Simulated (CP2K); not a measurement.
**GdO: equation of state with PBEsol**

GdO:

```
Gd O
1.0
     2.80181    0.00000    0.00000
     0.00000    2.80181    0.00000
     0.00000    0.00000    2.80181
Gd O
1 1
Direct
  0.00000 0.00000 0.00000
  0.50000 0.50000 0.50000
```

The cell comes from a database or a generator and needn't be the stable form of this composition.

- Program: CP2K 2026.2
- Task: equation of state
- Functional: PBEsol
- Potentials or basis: GTH_POTENTIALS Gd GTH-PBE-q18; POTENTIAL_UZH O GTH-PBE-q6; DZVP-MOLOPT-SR-GTH, DZVP-MOLOPT-PBE-GTH basis
- Density cutoff: 8163 eV
- k mesh: 9 × 9 × 9
- Occupations: fermi-dirac, width 0.01 eV
- Spin: collinear spin, ferromagnetic start
- Starting moments: [7.0, 0.0] μB
- SCF solver: diagonalisation with k points
- Quickstep method: GPW
- EPS_DEFAULT: 1.0E-9
- EPS_SCF: 1.0E-6
- MAX_SCF: 150
- SCF_GUESS: ATOMIC
- k points reduced by the point group: yes
- Mesh centred on Gamma: yes
- CHOLESKY: OFF
- EPS_EIGVAL: 1.0E-7
- MIXING METHOD: PULAY_MIXING
- MIXING ALPHA: 0.4
- NBUFFER: 6
- NGRIDS: 5
- Basis sets: Gd DZVP-MOLOPT-SR-GTH-q18, O DZVP-MOLOPT-PBE-GTH-q6
- Potentials: Gd GTH-PBE-q18 of GTH_POTENTIALS, O GTH-PBE-q6 of POTENTIAL_UZH
- MULTIPLICITY of the start: 9
- ADDED_MOS: [15, 23]
- REL_CUTOFF (Ry): 60 Ry
- MIXING BETA (1/bohr): 1.5 1/bohr
- CUTOFF of the grids: 600 Ry

The equilibrium volume is outside the volumes run.

Energy against volume, from the lowest point:
```
volume (Å³/atom)  energy (meV/atom)
          10.338             402.92
          10.557             310.10
          10.777             228.41
          10.997             157.49
          11.217              96.35
          11.437              44.12
          11.657               0.00
```

All runs of the series together: 55 min on 4 threads of AMD EPYC 7R43 64-Core Processor (Zen 3), with other jobs on the host.

Caveat: the potentials were made for another functional, which shifts forces and pressure; the basis of atomic orbitals isn't converged, which shifts pressures, moduli and gaps; without U or exact exchange the f levels are misplaced, which can close gaps and shift moments and volumes. The state reached can hang on the start; a lower one may exist.
